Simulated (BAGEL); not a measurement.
# One shape, several levels: doublet C2H6BN+

We compute a comparison of 3 runs (UHF/STO-3G, ROHF/6-31G*, ROHF/cc-pVDZ) of doublet C2H6BN+. 

The results are computed with BAGEL 1.2.2.

## 1. The system as given

The species is C2H6BN+ (10 atoms), meant as a doublet with charge +1. SMILES of the parent species: `[BH3-]C#[N+]C`. The shape is that of a PBE0-D4/def2-TZVP optimisation. That shape belongs to the parent species and isn't relaxed for this state.

Bond lengths: B1–C2 1.535 Å, C2–N3 1.155 Å, N3–C4 1.407 Å, B1–H5 1.212 Å, B1–H6 1.212 Å, B1–H7 1.212 Å, C4–H8 1.091 Å, C4–H9 1.091 Å, C4–H10 1.091 Å. Some angles: B1–C2–N3 180.0°, C2–N3–C4 179.9°, C2–B1–H5 106.1°, C2–B1–H6 106.1°, C2–B1–H7 106.1°, N3–C4–H8 109.7°, N3–C4–H9 109.7°, N3–C4–H10 109.7°, H5–B1–H6 112.6°, H5–B1–H7 112.6°.

## 2. The energy at UHF/STO-3G (density fitting with cc-pvqz-jkfit) (run 1)

Contents of hf.json:

```json
{ "bagel": [

{
  "title": "molecule",
  "basis": "sto-3g",
  "df_basis": "cc-pvqz-jkfit",
  "angstrom": true,
  "geometry": [
    { "atom": "B", "xyz": [   -1.081490,    1.190110,   -1.304370 ] },
    { "atom": "C", "xyz": [   -0.280220,    0.307620,   -0.337860 ] },
    { "atom": "N", "xyz": [    0.322890,   -0.356720,    0.389990 ] },
    { "atom": "C", "xyz": [    1.058250,   -1.164470,    1.276290 ] },
    { "atom": "H", "xyz": [   -1.406670,    0.471340,   -2.224980 ] },
    { "atom": "H", "xyz": [   -2.032680,    1.600560,   -0.674520 ] },
    { "atom": "H", "xyz": [   -0.331540,    2.078420,   -1.648510 ] },
    { "atom": "H", "xyz": [    1.114260,   -2.181710,    0.886430 ] },
    { "atom": "H", "xyz": [    2.067550,   -0.765500,    1.386090 ] },
    { "atom": "H", "xyz": [    0.569650,   -1.179670,    2.251460 ] }
  ]
},
{
  "title": "uhf",
  "charge": 1,
  "nopen": 1
},
{
  "title": "print",
  "file": "orbitals.molden",
  "orbitals": true
}

]}
```

Command:

```sh
$ BAGEL_NUM_THREADS=1 BAGEL hf.json > hf.out
```

The program printed:

```text
* using 1 threads per process

  ===============================================================
  ===============================================================

  *** Geometry ***

  { "atom" : "B", "xyz" : [     -2.043720,      2.248982,     -2.464902 ] },
  { "atom" : "C", "xyz" : [     -0.529539,      0.581318,     -0.638463 ] },
  { "atom" : "N", "xyz" : [      0.610174,     -0.674103,      0.736974 ] },
  { "atom" : "C", "xyz" : [      1.999803,     -2.200529,      2.411839 ] },
  { "atom" : "H", "xyz" : [     -2.658221,      0.890704,     -4.204603 ] },
  { "atom" : "H", "xyz" : [     -3.841209,      3.024620,     -1.274658 ] },
  { "atom" : "H", "xyz" : [     -0.626520,      3.927645,     -3.115232 ] },
  { "atom" : "H", "xyz" : [      2.105646,     -4.122834,      1.675110 ] },
  { "atom" : "H", "xyz" : [      3.907103,     -1.446585,      2.619330 ] },
  { "atom" : "H", "xyz" : [      1.076482,     -2.229253,      4.254643 ] },

  Number of auxiliary basis functions:      730

  Since a DF basis is specified, we compute 2- and 3-index integrals:
    o Being stored without compression. Storage requirement is 0.004 GB

  Number of basis functions:       26
  Number of electrons      :       30

    * METHOD: MOLECULE                             0.40

  *** Open-shell HF ***

  === Nuclear Repulsion ===
   101.5309635609

      * DIIS with orbital gradients will be used.

  === UHF iteration (sto-3g) ===
      0       -155.85962384          0.03932065           0.04
      1       -155.98173763          0.01976776           0.04
      2       -156.01058022          0.01287926           0.04
      3       -156.02301957          0.00558432           0.04
      4       -156.03065764          0.00316517           0.04
      5       -156.03416321          0.00101420           0.04
[... 40 lines of this table left out ...]
     46       -156.03455527          0.00000001           0.04
     47       -156.03455527          0.00000001           0.04
    * SCF iteration converged.

    * S^2 (UHF) is 0.8616

    * Permanent dipole moment:
           (    0.121599,    -0.475140,    -0.020157) a.u.

    * METHOD: UHF                                  1.87

    * METHOD: PRINT                                0.00

  ===============================================================
```

Wall time 2.5 s (1 thread of Arm Neoverse V2, shared host); peak memory 0.081 GiB.

## 3. A single-point energy at ROHF/6-31G(d) (density fitting with cc-pvqz-jkfit, spherical functions) (run 2)

Contents of calc.json:

```json
{ "bagel": [

{
  "title": "molecule",
  "basis": "6-31gs.json",
  "df_basis": "cc-pvqz-jkfit",
  "angstrom": true,
  "geometry": [
    { "atom": "B", "xyz": [      -1.081490,       1.190110,      -1.304370 ] },
    { "atom": "C", "xyz": [      -0.280220,       0.307620,      -0.337860 ] },
    { "atom": "N", "xyz": [       0.322890,      -0.356720,       0.389990 ] },
    { "atom": "C", "xyz": [       1.058250,      -1.164470,       1.276290 ] },
    { "atom": "H", "xyz": [      -1.406670,       0.471340,      -2.224980 ] },
    { "atom": "H", "xyz": [      -2.032680,       1.600560,      -0.674520 ] },
    { "atom": "H", "xyz": [      -0.331540,       2.078420,      -1.648510 ] },
    { "atom": "H", "xyz": [       1.114260,      -2.181710,       0.886430 ] },
    { "atom": "H", "xyz": [       2.067550,      -0.765500,       1.386090 ] },
    { "atom": "H", "xyz": [       0.569650,      -1.179670,       2.251460 ] }
  ]
},

{ "title": "rohf", "charge": 1, "nopen": 1 },

{ "title": "print", "file": "orbitals.molden", "orbitals": true }

]}
```

The basis set 6-31G* is read from a file made from the Basis Set Exchange's data (not shown).

Command:

```sh
$ BAGEL_NUM_THREADS=1 BAGEL calc.json > calc.out
```

The program printed:

```text
* using 1 threads per process

  ===============================================================
  ===============================================================

  *** Geometry ***

  { "atom" : "B", "xyz" : [     -2.043720,      2.248982,     -2.464902 ] },
  { "atom" : "C", "xyz" : [     -0.529539,      0.581318,     -0.638463 ] },
  { "atom" : "N", "xyz" : [      0.610174,     -0.674103,      0.736974 ] },
  { "atom" : "C", "xyz" : [      1.999803,     -2.200529,      2.411839 ] },
  { "atom" : "H", "xyz" : [     -2.658221,      0.890704,     -4.204603 ] },
  { "atom" : "H", "xyz" : [     -3.841209,      3.024620,     -1.274658 ] },
  { "atom" : "H", "xyz" : [     -0.626520,      3.927645,     -3.115232 ] },
  { "atom" : "H", "xyz" : [      2.105646,     -4.122834,      1.675110 ] },
  { "atom" : "H", "xyz" : [      3.907103,     -1.446585,      2.619330 ] },
  { "atom" : "H", "xyz" : [      1.076482,     -2.229253,      4.254643 ] },

  Number of auxiliary basis functions:      730

  Since a DF basis is specified, we compute 2- and 3-index integrals:
    o Being stored without compression. Storage requirement is 0.027 GB

  Number of basis functions:       68
  Number of electrons      :       30

    * METHOD: MOLECULE                             0.46

  *** Open-shell HF ***

  === Nuclear Repulsion ===
   101.5309635609

      * DIIS with orbital gradients will be used.

  === ROHF iteration (6-31gs.json) ===
      0       -157.82740688          0.02641789           0.11
      1       -157.90904912          0.01203859           0.11
      2       -157.92390461          0.00936521           0.11
      3       -157.93290392          0.00340382           0.12
      4       -157.93882391          0.00209462           0.11
      5       -157.94148202          0.00076694           0.11
[... 29 lines of this table left out ...]
     35       -157.94191031          0.00000001           0.11
     36       -157.94191031          0.00000001           0.11
    * SCF iteration converged.

    * S^2 (ROHF) is 0.7500

    * Permanent dipole moment:
           (    0.168819,    -0.510174,     0.045438) a.u.

    * METHOD: ROHF                                 4.16

    * METHOD: PRINT                                0.01

  ===============================================================
```

Run time: 5.1 s. Hardware: 1 thread of Arm Neoverse V2, shared host; peak memory 0.11 GiB.

## 4. A single-point energy at ROHF/cc-pVDZ (density fitting with cc-pvqz-jkfit) (run 3)

calc.json: that of step 3 with these lines changed.

```diff
@@ -4,5 +4,5 @@
   "title": "molecule",
-  "basis": "6-31gs.json",
+  "basis": "cc-pvdz.json",
   "df_basis": "cc-pvqz-jkfit",
-  "angstrom": true,
+  "angstrom": "true",
   "geometry": [
@@ -23,3 +23,3 @@
 
-{ "title": "print", "file": "orbitals.molden", "orbitals": true }
+{ "title": "print", "file": "orbitals.molden", "orbitals": "true" }
```

The basis set cc-pVDZ is read from a file made from the Basis Set Exchange's data (not shown).

Command:

```sh
$ BAGEL_NUM_THREADS=1 BAGEL calc.json > calc.out
```

The program printed:

```text
* using 1 threads per process

  ===============================================================
  ===============================================================

  *** Geometry ***

  { "atom" : "B", "xyz" : [     -2.043720,      2.248982,     -2.464902 ] },
  { "atom" : "C", "xyz" : [     -0.529539,      0.581318,     -0.638463 ] },
  { "atom" : "N", "xyz" : [      0.610174,     -0.674103,      0.736974 ] },
  { "atom" : "C", "xyz" : [      1.999803,     -2.200529,      2.411839 ] },
  { "atom" : "H", "xyz" : [     -2.658221,      0.890704,     -4.204603 ] },
  { "atom" : "H", "xyz" : [     -3.841209,      3.024620,     -1.274658 ] },
  { "atom" : "H", "xyz" : [     -0.626520,      3.927645,     -3.115232 ] },
  { "atom" : "H", "xyz" : [      2.105646,     -4.122834,      1.675110 ] },
  { "atom" : "H", "xyz" : [      3.907103,     -1.446585,      2.619330 ] },
  { "atom" : "H", "xyz" : [      1.076482,     -2.229253,      4.254643 ] },

  Number of auxiliary basis functions:      730

  Since a DF basis is specified, we compute 2- and 3-index integrals:
    o Being stored without compression. Storage requirement is 0.043 GB

  Number of basis functions:       86
  Number of electrons      :       30

    * METHOD: MOLECULE                             0.49

  *** Open-shell HF ***

  === Nuclear Repulsion ===
   101.5309635609

      * DIIS with orbital gradients will be used.

  === ROHF iteration (cc-pvdz.json) ===
      0       -157.82129583          0.01948339           0.14
      1       -157.91933373          0.00765755           0.14
      2       -157.93632711          0.00377803           0.16
      3       -157.94459971          0.00288741           0.14
      4       -157.95070200          0.00201216           0.15
      5       -157.95447143          0.00119482           0.14
[... 38 lines of this table left out ...]
     44       -157.95539652          0.00000001           0.14
     45       -157.95539652          0.00000000           0.14
    * SCF iteration converged.

    * S^2 (ROHF) is 0.7500

    * Permanent dipole moment:
           (    0.168656,    -0.514253,     0.043139) a.u.

    * METHOD: ROHF                                 6.85

    * METHOD: PRINT                                0.01

  ===============================================================
```

It took 7.8 s on 1 thread of Arm Neoverse V2, shared host; peak memory 0.14 GiB.

## 5. Overview of the runs

| run | level | energy (Eh) | ⟨S²⟩ | wall time |
| --- | --- | --- | --- | --- |
| 1 | UHF/STO-3G (density fitting with cc-pvqz-jkfit) | -156.034555 | 0.862 | 2.5 s |
| 2 | ROHF/6-31G* (density fitting with cc-pvqz-jkfit, spherical functions) | -157.941910 | 0.750 | 5.1 s |
| 3 | ROHF/cc-pVDZ (density fitting with cc-pvqz-jkfit) | -157.955397 | 0.750 | 7.8 s |

## 6. Outcome

```
           quantity          value
run 3: total energy  -157.95540 Eh
        run 3: ⟨S²⟩          0.750
```

**Reading.** In run 1 the basis is minimal, so the values are rough. Spin contamination of the reference: run 1 ⟨S²⟩ = 0.86. All runs together took 15 s, the longest 7.8 s.
